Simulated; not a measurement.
# SrCd2Sb2: one candidate structure, part 2 of 3

Aim: relax SrCd2Sb2 from this start, ThCr2Si2 type (I4/mmm, No. 139), and see where it ends.

DFT PBE, scalar-relativistic, plane waves, PAW.

### 3 Coarse relaxation

The input, input.yaml:

```yaml
crystal:
  lattice:
    - [-2.420531302, 2.420531302, 6.3508989606]
    - [2.420531302, -2.420531302, 6.3508989606]
    - [2.420531302, 2.420531302, -6.3508989606]
  atoms:
    - { symbol: Sr, position: [0.0, 0.0, 0.0] }
    - { symbol: Cd, position: [0.25, 0.75, 0.5] }
    - { symbol: Cd, position: [0.75, 0.25, 0.5] }
    - { symbol: Sb, position: [0.626, 0.626, 0.0] }
    - { symbol: Sb, position: [0.374, 0.374, 0.0] }
basis:
  ecutwfc: 420
kpoints:
  mp_grid: { grid: [6, 6, 6] }
hamiltonian:
  xc: pbe
scf:
  occupations: { method: gaussian, width: 0.1 }
  lower_state_search: "off"
output:
  forces: true
  stress: true
  eigenvalues: true
relax:
  adjacent_minimum: "off"
  f_tol: 0.04
  max_steps: 70
  cell: { stress_tol: 0.4 }
```

Started as:

```console
dft run input.yaml --threads 1 --pin off --max-ram 2560MiB --backend cpu --events-out ev --progress --plain --runs-dir out
```

The program printed:

```text
Warning: RAYON_NUM_THREADS=1 ignored (pool sized by the plan → 1); use --threads N
basis.fft_grid_basis auto: the FFT boxes are laid along the combinations [[1, 0, 1], [0, 1, 1], [0, 0, 1]] of the cell's own vectors, 4.841, 4.841 and 7.215 Å long. The dense box has 36×36×50 points. Along the cell's own vectors, as sized, it would have 50×50×50, 1.93 times as many. Of the 16 symmetry operations that the crystal satisfies within crystal.symmetry.tolerance (time reversal apart; of a slab, those that keep its plane) the dense box along the cell's own vectors carries 16, and the one as laid loses 12 of those. basis.fft_grid_basis: typed keeps the cell's own vectors: state it where this run's energies or levels are differenced outside the engine with another run's, or held beside a run that keeps those vectors.
Engine: dft, aarch64-unknown-linux-gnu
Pseudopotentials: kind: paw
Pseudopotential: Sr, paw, valence charge 10, recommended cutoff 420 eV (normal), Sr.paw
Pseudopotential: Cd, paw, valence charge 20, recommended cutoff 420 eV (normal), Cd.paw
Pseudopotential: Sb, paw, valence charge 15, recommended cutoff 420 eV (normal), Sb.paw
Functional definition: PBE
  parameter kappa = 0.804
  parameter beta = 0.06672455060314922
  exchange = pbe_x(kappa = kappa, mu = beta*pi^2/3)
  correlation = pbe_c(beta = beta)
Crystal: 5 atoms, lattice volume = 148.839 Å³
Basis set: ecut = 420 eV, 2913 PW (Γ), FFT grids on a1+a3, a2+a3, a3, exchange–correlation on 72×72×100 points (8 copies of the dense FFT grid, shifted against one another)
Bands: 48, of which v1, the nominal top of the filled ones, is band 40 counted from 1 (39 counted from 0)
Symmetry: 16 space group operations
Space group: I4/mmm (ITA 139), of the structure as read, at distance tolerance 5.3e-5 Å
k-points: 30 of 216
Non-local potential: Sr, projectors of the file, l = 0: 3, l = 1: 2, l = 2: 2
Non-local potential: Cd, projectors of the file, l = 0: 3, l = 1: 2, l = 2: 2, l = 3: 1
Non-local potential: Sb, projectors of the file, l = 0: 2, l = 1: 2, l = 2: 2, l = 3: 2
PAW form: soft (Blöchl's): semilocal exchange-correlation on the pseudo side does not see the compensation charge
PAW one-centre angular grid: Sr, 110 points (default); XC on 64 Gauss nodes
PAW one-centre angular grid: Cd, 590 points (default); XC on 64 Gauss nodes
PAW one-centre angular grid: Sb, 590 points (default); XC on 64 Gauss nodes
Initial density: superposition of atomic densities (neutral atoms: chi_scale 0, normalization atom), corrected by the library's trained network
Initial wavefunctions: pseudopotential atomic-orbital guess
Functional: x = pbe(κ = 0.804, μ = 0.2195149727645171), c = pbe(β = 0.06672455060314922)
SCF iter   1: F=—  HF=-33023.689019 eV  |F-HF|=—  |Δ(HF+E_count)|=         —  Δρ=1.64e-3  dr2=7.03e-3  ethr=1.77e-3  ⟨swp⟩=8.9  Hψ=6312  notcnv=0
preconditioner: auto → Kerker (q_TF=auto, 2.460 Å⁻¹)  [metal: Δε(μ)=0.097 eV  Ē_g=11.173 eV  σ=0.100 eV  W_gap=0.48  n_scr=32 (ndim 8)  ℏωp=19.7 eV  f_vac=0.001  D(μ)=0.59/eV (n_scr^D=0)]
SCF iter   2: F=—  HF=-33023.691409 eV  |F-HF|=—  |Δ(HF+E_count)|=   2.39e-3  Δρ=1.18e-3  dr2=4.66e-3  ethr=8.79e-6  ⟨swp⟩=2.8  Hψ=2766  notcnv=0
SCF iter   3: F=—  HF=-33023.690514 eV  |F-HF|=—  |Δ(HF+E_count)|=   8.95e-4  Δρ=5.62e-4  dr2=1.24e-3  ethr=5.83e-6  ⟨swp⟩=2.0  Hψ=1514  notcnv=0  defer=1
SCF iter   4: F=—  HF=-33023.690194 eV  |F-HF|=—  |Δ(HF+E_count)|=   3.20e-4  Δρ=1.93e-4  dr2=6.73e-5  ethr=1.55e-6  ⟨swp⟩=2.0  Hψ=1911  notcnv=0  defer=1
SCF iter   5: F=—  HF=-33023.690201 eV  |F-HF|=—  |Δ(HF+E_count)|=   6.24e-6  Δρ=7.72e-5  dr2=1.34e-5  ethr=8.41e-8  ⟨swp⟩=2.1  Hψ=2521  notcnv=0  defer=1
SCF iter   6: F=—  HF=-33023.690203 eV  |F-HF|=—  |Δ(HF+E_count)|=   2.27e-6  Δρ=2.16e-5  dr2=1.55e-6  ethr=1.67e-8  ⟨swp⟩=2.0  Hψ=1886  notcnv=0  defer=1
SCF iter   7: F=—  HF=-33023.690203 eV  |F-HF|=—  |Δ(HF+E_count)|=   3.08e-9  Δρ=7.90e-6  dr2=4.09e-7  ethr=1.93e-9  ⟨swp⟩=3.0  Hψ=2407  notcnv=0  defer=1
SCF iter   8: F=—  HF=-33023.690203 eV  |F-HF|=—  |Δ(HF+E_count)|=   6.99e-8  Δρ=5.06e-6  dr2=1.78e-7  ethr=5.11e-10  ⟨swp⟩=1.9  Hψ=1435  notcnv=0  defer=1
SCF iter   9: F=-33023.690203 eV  HF=-33023.690203 eV  |F-HF|=4.45e-8  |Δ(HF+E_count)|=   3.74e-8  Δρ=2.55e-6  dr2=5.06e-8  ethr=1.25e-10  ⟨swp⟩=9.7  Hψ=5552  notcnv=0
SCF 1 converged in 9 iterations: F = -33023.690203 eV  dr2 = 5.06e-8
relax step   1: F+E_penalty+E_count = -33023.69020278 eV  Δ(F+E_penalty+E_count) = +0.000e0 eV  max|allowed force component| = 6.256e-1 eV/Å  Δτ_max = 0.0000 Å  P = +2.247 GPa  Ω = 148.839 Å³  (9 SCF iters, dr2 threshold 1.00e-7 eV, accepted)
Crystal: 5 atoms, lattice volume = 154.726 Å³
Basis set: ecut = 420 eV, 3003 PW (Γ), FFT grids on a1+a3, a2+a3, a3, exchange–correlation on 72×72×100 points (8 copies of the dense FFT grid, shifted against one another)
Initial density: handed on by an earlier stage of this run
Initial wavefunctions: those handed on with the density
iter 1 solved again at ethr=4.35e-5 eV; its pass at ethr=3.10e-3 eV (dr2=3.48e-2 eV) is discarded
SCF iter   1: F=—  HF=-33023.900970 eV  |F-HF|=—  |Δ(HF+E_count)|=         —  Δρ=4.08e-3  dr2=3.56e-2  ethr=4.35e-5  ⟨swp⟩=1.3  Hψ=7527  notcnv=0
preconditioner: auto → Kerker (q_TF=auto, 2.444 Å⁻¹)  [metal: Δε(μ)=0.026 eV  Ē_g=11.100 eV  σ=0.100 eV  W_gap=0.15  n_scr=32 (ndim 8)  ℏωp=19.3 eV  f_vac=0.003  D(μ)=1.82/eV (n_scr^D=10)]
SCF iter   2: F=—  HF=-33023.895258 eV  |F-HF|=—  |Δ(HF+E_count)|=   5.71e-3  Δρ=2.18e-3  dr2=1.03e-2  ethr=4.35e-5  ⟨swp⟩=1.9  Hψ=2220  notcnv=0
SCF iter   3: F=—  HF=-33023.893549 eV  |F-HF|=—  |Δ(HF+E_count)|=   1.71e-3  Δρ=4.96e-4  dr2=5.97e-4  ethr=1.29e-5  ⟨swp⟩=2.0  Hψ=2375  notcnv=0
SCF iter   4: F=—  HF=-33023.893525 eV  |F-HF|=—  |Δ(HF+E_count)|=   2.39e-5  Δρ=1.81e-4  dr2=8.32e-5  ethr=7.46e-7  ⟨swp⟩=2.0  Hψ=1926  notcnv=0
SCF iter   5: F=—  HF=-33023.893536 eV  |F-HF|=—  |Δ(HF+E_count)|=   1.11e-5  Δρ=6.43e-5  dr2=1.13e-5  ethr=1.04e-7  ⟨swp⟩=2.0  Hψ=2077  notcnv=0
SCF iter   6: F=—  HF=-33023.893537 eV  |F-HF|=—  |Δ(HF+E_count)|=   5.80e-7  Δρ=2.24e-5  dr2=1.29e-6  ethr=1.41e-8  ⟨swp⟩=2.0  Hψ=2378  notcnv=0
SCF iter   7: F=-33023.893537 eV  HF=-33023.893537 eV  |F-HF|=6.42e-9  |Δ(HF+E_count)|=   2.07e-7  Δρ=7.64e-6  dr2=1.63e-7  ethr=6.25e-10  ⟨swp⟩=7.6  Hψ=6499  notcnv=0
SCF 2 converged in 7 iterations: F = -33023.893537 eV  dr2 = 1.63e-7
relax step   2: F+E_penalty+E_count = -33023.89353677 eV  Δ(F+E_penalty+E_count) = -2.033e-1 eV  max|allowed force component| = 2.046e-1 eV/Å  Δτ_max = 0.1232 Å  P = -0.338 GPa  Ω = 154.726 Å³  energy of the carried Pulay correction = -1.213e-3 eV  (7 SCF iters, dr2 threshold 5.00e-7 eV, accepted)
Crystal: 5 atoms, lattice volume = 153.958 Å³
Basis set: ecut = 420 eV, 2967 PW (Γ), FFT grids on a1+a3, a2+a3, a3, exchange–correlation on 72×72×100 points (8 copies of the dense FFT grid, shifted against one another)
iter 1 solved again at ethr=2.35e-5 eV; its pass at ethr=3.10e-3 eV (dr2=1.88e-2 eV) is discarded
SCF iter   1: F=—  HF=-33024.049650 eV  |F-HF|=—  |Δ(HF+E_count)|=         —  Δρ=2.12e-3  dr2=1.90e-2  ethr=2.35e-5  ⟨swp⟩=2.1  Hψ=8374  notcnv=0
preconditioner: auto → Resta (q_TF=auto, 2.446 Å⁻¹)  ε∞=4.1  [insulator: Δε(μ)=0.104 eV  Ē_g=11.060 eV  σ=0.100 eV  W_gap=0.53  n_scr=32 (ndim 8)  ℏωp=19.4 eV  f_vac=0.008  D(μ)=0.62/eV (n_scr^D=0)  ε∞_Penn≈4.1]
SCF iter   2: F=—  HF=-33024.047018 eV  |F-HF|=—  |Δ(HF+E_count)|=   2.63e-3  Δρ=1.20e-3  dr2=3.38e-3  ethr=2.35e-5  ⟨swp⟩=2.0  Hψ=1578  notcnv=0
preconditioner: auto → Kerker (q_TF=auto, 2.446 Å⁻¹)  [metal: Δε(μ)=0.082 eV  Ē_g=11.084 eV  σ=0.100 eV  W_gap=0.42  n_scr=32 (ndim 8)  ℏωp=19.4 eV  f_vac=0.009  D(μ)=0.58/eV (n_scr^D=0)]
SCF iter   3: F=—  HF=-33024.046813 eV  |F-HF|=—  |Δ(HF+E_count)|=   2.05e-4  Δρ=4.21e-4  dr2=4.17e-4  ethr=4.23e-6  ⟨swp⟩=2.0  Hψ=1599  notcnv=0
SCF iter   4: F=—  HF=-33024.046914 eV  |F-HF|=—  |Δ(HF+E_count)|=   1.01e-4  Δρ=2.00e-4  dr2=1.02e-4  ethr=5.22e-7  ⟨swp⟩=2.0  Hψ=2062  notcnv=0
SCF iter   5: F=—  HF=-33024.046916 eV  |F-HF|=—  |Δ(HF+E_count)|=   1.87e-6  Δρ=5.91e-5  dr2=9.96e-6  ethr=1.28e-7  ⟨swp⟩=2.0  Hψ=2052  notcnv=0
SCF iter   6: F=—  HF=-33024.046921 eV  |F-HF|=—  |Δ(HF+E_count)|=   4.90e-6  Δρ=2.18e-5  dr2=1.64e-6  ethr=1.24e-8  ⟨swp⟩=2.0  Hψ=2076  notcnv=0
SCF iter   7: F=-33024.046921 eV  HF=-33024.046921 eV  |F-HF|=8.51e-9  |Δ(HF+E_count)|=   4.67e-7  Δρ=7.27e-6  dr2=1.51e-7  ethr=6.25e-10  ⟨swp⟩=7.2  Hψ=6378  notcnv=0
SCF 3 converged in 7 iterations: F = -33024.046921 eV  dr2 = 1.51e-7
relax step   3: F+E_penalty+E_count = -33024.04692101 eV  Δ(F+E_penalty+E_count) = -1.534e-1 eV  max|allowed force component| = 2.868e-1 eV/Å  Δτ_max = 0.0303 Å  P = -0.737 GPa  Ω = 153.958 Å³  energy of the carried Pulay correction = -1.058e-3 eV  (7 SCF iters, dr2 threshold 5.00e-7 eV, accepted)
[... 11 lines left out ...]
relax step   4: F+E_penalty+E_count = -33024.15484726 eV  Δ(F+E_penalty+E_count) = -1.079e-1 eV  max|allowed force component| = 1.864e-1 eV/Å  Δτ_max = 0.0109 Å  P = -0.130 GPa  Ω = 149.985 Å³  energy of the carried Pulay correction = -2.400e-4 eV  (6 SCF iters, dr2 threshold 5.00e-7 eV, accepted)
[... 13 lines left out ...]
relax step   5: F+E_penalty+E_count = -33024.16216790 eV  Δ(F+E_penalty+E_count) = -7.321e-3 eV  max|allowed force component| = 4.066e-2 eV/Å  Δτ_max = 0.0426 Å  P = -0.083 GPa  Ω = 150.686 Å³  energy of the carried Pulay correction = -3.859e-4 eV  (7 SCF iters, dr2 threshold 5.00e-7 eV, accepted)
[... 10 lines left out ...]
relax step   6: F+E_penalty+E_count = -33024.16322212 eV  Δ(F+E_penalty+E_count) = -1.054e-3 eV  max|allowed force component| = 5.981e-3 eV/Å  Δτ_max = 0.0091 Å  P = +0.040 GPa  Ω = 150.121 Å³  energy of the carried Pulay correction = -2.683e-4 eV  (6 SCF iters, dr2 threshold 1.03e-7 eV, accepted)
[... 10 lines left out ...]
relax step   7: F+E_penalty+E_count = -33024.17317798 eV  Δ(F+E_penalty+E_count) = -9.956e-3 eV  max|allowed force component| = 6.148e-3 eV/Å  Δτ_max = 0.0000 Å  P = +0.196 GPa  Ω = 150.121 Å³  stress off target by 5.13e-1 GPa  SCF on the basis re-selected at this cell (its energy is not comparable with the rows above)  (5 SCF iters)
[... 10 lines left out ...]
relax step   8: F+E_penalty+E_count = -33024.17519224 eV  Δ(F+E_penalty+E_count) = -2.014e-3 eV  max|allowed force component| = 1.670e-2 eV/Å  Δτ_max = 0.0016 Å  P = +0.068 GPa  Ω = 150.504 Å³  energy of the carried Pulay correction = -7.919e-5 eV  (5 SCF iters, dr2 threshold 5.00e-7 eV, accepted)
iter 1 solved again at ethr=1.21e-6 eV; its pass at ethr=3.10e-3 eV (dr2=9.67e-4 eV) is discarded
SCF iter   1: F=—  HF=-33024.175229 eV  |F-HF|=—  |Δ(HF+E_count)|=         —  Δρ=1.36e-5  dr2=1.43e-7  ethr=1.21e-6  ⟨swp⟩=3.2  Hψ=9755  notcnv=0
eigensolver tolerance schedule: the retry pair's looser diagonalisation over-reported the residual by 6778.04 of it (diagonalisation noise at an unbounded share of the residual, at the tolerance the schedule requests for it); recorded, not acted on — ethr = c·dr2/N_el stays at c = 1.0e-1
preconditioner: auto → Kerker (q_TF=auto, 2.456 Å⁻¹)  [metal: Δε(μ)=0.091 eV  Ē_g=11.236 eV  σ=0.100 eV  W_gap=0.47  n_scr=32 (ndim 8)  ℏωp=19.6 eV  f_vac=0.016  D(μ)=0.49/eV (n_scr^D=0)]
SCF iter   2: F=—  HF=-33024.175260 eV  |F-HF|=—  |Δ(HF+E_count)|=   3.12e-5  Δρ=7.23e-6  dr2=5.63e-8  ethr=1.78e-10  ⟨swp⟩=4.0  Hψ=3958  notcnv=0
SCF iter   3: F=—  HF=-33024.175260 eV  |F-HF|=—  |Δ(HF+E_count)|=   2.45e-8  Δρ=2.15e-6  dr2=1.81e-8  ethr=7.03e-11  ⟨swp⟩=2.4  Hψ=2238  notcnv=0
SCF iter   4: F=—  HF=-33024.175260 eV  |F-HF|=—  |Δ(HF+E_count)|=  6.62e-10  Δρ=1.26e-6  dr2=5.86e-9  ethr=2.26e-11  ⟨swp⟩=1.6  Hψ=1791  notcnv=0
SCF iter   5: F=-33024.175260 eV  HF=-33024.175260 eV  |F-HF|=7.28e-11  |Δ(HF+E_count)|=  4.58e-10  Δρ=4.67e-7  dr2=5.46e-10  ethr=4.00e-12  ⟨swp⟩=6.8  Hψ=5485  notcnv=0
SCF 9 converged in 5 iterations: F = -33024.175260 eV  dr2 = 5.46e-10
relax step   9: F+E_penalty+E_count = -33024.17525980 eV  Δ(F+E_penalty+E_count) = -6.756e-5 eV  max|allowed force component| = 1.672e-2 eV/Å  Δτ_max = 0.0000 Å  P = +0.067 GPa  Ω = 150.504 Å³  stress off target by 7.73e-2 GPa  SCF on the basis re-selected at this cell (its energy is not comparable with the rows above)  (5 SCF iters)
basis re-selected at this cell: Δ(F+E_penalty+E_count) = -6.756e-5 eV, ΔP = -0.001 GPa vs the last step (what re-selecting the basis moved, of the pressure what is left beyond the Pulay correction that the steps carried, after the strain that the cell walked since its last selection, with what the two solves' SCF thresholds leave and, on support functions, any second-order correction that the steps lacked; it is no measure of the basis error at this ecutwfc). This SCF's stress stands 7.73e-2 GPa from its target on what of the cell is left free (relax.cell.stress_tol is 4.00e-1 GPa) and its largest allowed force component is 1.67e-2 eV/Å (relax.f_tol is 4.00e-2 eV/Å): within both
SCF converged after 5 iterations
Free energy (F): -33024.175260 eV
Harris-Foulkes:  -33024.175260 eV  (|F-HF|=7.28e-11)
Internal energy: -33024.172791 eV  (E = F + TS)
E sigma→0 (E₀):  -33024.174025 eV
Entropy (-TS):   -0.002469 eV (-0.494 meV/atom)
Fermi energy:    10.163504 eV
--- Per-component energies (eV) ---
  E_band       = -1380.414584
  E_kinetic    = 1667.428626
  E_local      = -12697.417706  (includes V_loc(G=0)·N_el)
  E_nonlocal   = 992.042343
  E_hartree    = 5782.968642
  E_xc         = -803.761039
  E_vxc        = -798.046760  (∫ρ·V_xc dr)
  E_paw        = -20011.886177  (= ΣΔE_a)
  E_vpaw       = -2110.358741  (= ΣTr[D̂ρ^β])
  E_aug_tail   = 0.000023  (compensation charges beyond the density's cutoff)
  E_ewald      = -7953.547503
  E_smearing   = -0.002469  (= −TS)
  E_closure    = 0.000000  (closes the sum)
  Σ components = -33024.175260   (vs F -33024.175260, Δ=0.00e0)
--- Forces (eV/Å), atoms counted from 1 ---
  atom   1  Sr    -0.00000000    -0.00000000     0.00000000
  atom   2  Cd     0.00000000     0.00000000    -0.00000000
  atom   3  Cd    -0.00000000    -0.00000000     0.00000000
  atom   4  Sb     0.00000000     0.00000000     0.01672377
  atom   5  Sb    -0.00000000     0.00000000    -0.01672377
  max |Σ_I F_I| component: 1.39e-17 eV/Å
--- Stress (GPa, compression-positive) ---
        0.062299       0.000000      -0.000000
        0.000000       0.062299       0.000000
       -0.000000       0.000000       0.077258
  P = ⅓ Tr σ = 0.0673 GPa (0.673 kbar)
--- Band table (eV; the first three rows and the last of 30) ---
  k-point 0: bands = ["-92.9955", "-92.9942", "-54.0633", "-54.0633", "-54.0500", "-54.0500", "-54.0417", "-54.0396", "-26.4504", "-18.5656", "-18.5463", "-18.5463", "-18.5402", "-18.5390", "-18.5390", "-18.4807", "-18.4805", "-18.4782", "-18.4773", "-8.4580", "-8.3925", "-8.3925", "-0.3786", "0.1017", "0.5492", "0.7971", "0.8712", "0.8712", "1.2386", "1.2386", "1.3123", "1.4050", "1.6869", "1.7176", "4.5622", "8.3930", "8.3930", "9.5516", "9.5516", "10.4617", "10.4637", "10.7326", "10.8121", "11.9668", "12.6847", "13.2726", "13.2726", "13.5549"]
  k-point 1: bands = ["-92.9953", "-92.9944", "-54.0636", "-54.0597", "-54.0536", "-54.0498", "-54.0414", "-54.0398", "-26.4493", "-18.5653", "-18.5465", "-18.5464", "-18.5399", "-18.5392", "-18.5390", "-18.4798", "-18.4794", "-18.4785", "-18.4777", "-8.4530", "-8.4102", "-8.4064", "-0.1968", "0.1713", "0.6339", "0.8963", "0.9669", "0.9748", "1.0305", "1.2476", "1.2503", "1.3340", "1.5131", "1.9991", "4.7817", "7.2439", "7.8275", "8.1561", "8.4757", "10.1962", "11.4472", "11.8738", "12.1115", "12.7832", "12.8742", "13.5936", "13.6099", "13.6730"]
  k-point 2: bands = ["-92.9950", "-92.9947", "-54.0641", "-54.0608", "-54.0526", "-54.0493", "-54.0409", "-54.0404", "-26.4471", "-18.5645", "-18.5471", "-18.5466", "-18.5397", "-18.5391", "-18.5390", "-18.4790", "-18.4784", "-18.4779", "-18.4774", "-8.4436", "-8.4382", "-8.4344", "-0.0059", "0.2252", "0.7198", "0.9464", "0.9975", "1.1390", "1.1580", "1.2112", "1.2744", "1.3405", "1.4631", "2.2770", "5.1469", "6.1892", "7.2294", "7.4752", "7.4753", "9.3760", "10.6066", "11.2989", "11.5211", "12.2255", "13.2643", "13.6973", "14.8623", "15.1539"]
  k-point 29: bands = ["-92.9955", "-92.9942", "-54.0633", "-54.0633", "-54.0500", "-54.0500", "-54.0417", "-54.0396", "-26.4504", "-18.5655", "-18.5464", "-18.5464", "-18.5403", "-18.5389", "-18.5389", "-18.4812", "-18.4800", "-18.4780", "-18.4775", "-8.4586", "-8.3925", "-8.3925", "-0.1571", "0.0682", "0.5492", "0.8274", "0.8710", "0.8710", "1.1127", "1.2382", "1.2382", "1.3115", "1.4050", "1.6869", "6.3621", "7.1602", "8.2779", "8.2779", "9.8561", "9.8561", "10.2011", "10.9367", "12.0869", "12.6105", "13.0617", "13.0617", "13.2949", "13.5518"]
--- Relaxed structure (7 steps of the walk, 7 accepted, 2 SCFs on fresh bases) ---
  F+E_penalty+E_count = -33024.17525980 eV   max|allowed force component| = 1.672e-2 eV/Å   (the final SCF, on the basis selected at the relaxed cell)
  cell:  # Å, volume = 150.5041 Å³
    - [-2.2552028835503504, 2.2552028835503504, 7.398047933629217]
    - [2.2552028835503504, -2.2552028835503504, 7.398047933629217]
    - [2.2552028835503504, 2.2552028835503504, -7.398047933629217]
  atoms:
    - { symbol: Sr, position: [3.41432663064463e-21, 3.414326630644764e-21, 6.812874155021238e-35] }
    - { symbol: Cd, position: [0.2500000000000001, 0.75, 0.5] }
    - { symbol: Cd, position: [0.75, 0.2500000000000001, 0.5] }
    - { symbol: Sb, position: [0.6175417287834691, 0.6175417287834691, -1.0086723099301482e-33] }
    - { symbol: Sb, position: [0.38245827121653103, 0.38245827121653103, -7.388585396034014e-34] }
```

Run time: 2.3 min. Hardware: 1 thread of Arm Neoverse V1, shared host; peak memory 0.5 GiB.

Step by step:

```csv
step,energy from step 1 (eV/cell),largest force component (eV/Å),pressure (GPa),volume (Å³)
1,0.0000,0.6256,2.25,148.84
2,-0.2033,0.2046,-0.34,154.73
3,-0.3567,0.2868,-0.74,153.96
4,-0.4646,0.1864,-0.13,149.99
5,-0.4720,0.0407,-0.08,150.69
6,-0.4730,0.0060,0.04,150.12
7,-0.4830,0.0061,0.20,150.12
8,-0.4850,0.0167,0.07,150.50
9,-0.4851,0.0167,0.07,150.50
```

Step 1 is the start. Steps 7, 9 each repeat the geometry before them on a plane-wave basis chosen anew, so the energy can jump there without any move.

Lengths and angles in the start's conventional setting:

|  | before | after | change |
| --- | --- | --- | --- |
| a (Å) | 4.841 | 4.510 | -6.8 % |
| b (Å) | 4.841 | 4.510 | -6.8 % |
| c (Å) | 12.702 | 14.796 | +16.5 % |
| volume (Å³/atom) | 29.77 | 30.10 | +1.1 % |
| shortest distance (Å) | 2.888 | 2.988 | +3.5 % |
| space group (0.01 Å) | I4/mmm | I4/mmm | same |

The run keeps the 16 symmetry operations of the start, so it could not have lowered the symmetry.

(Continued in part 3 of 3.)
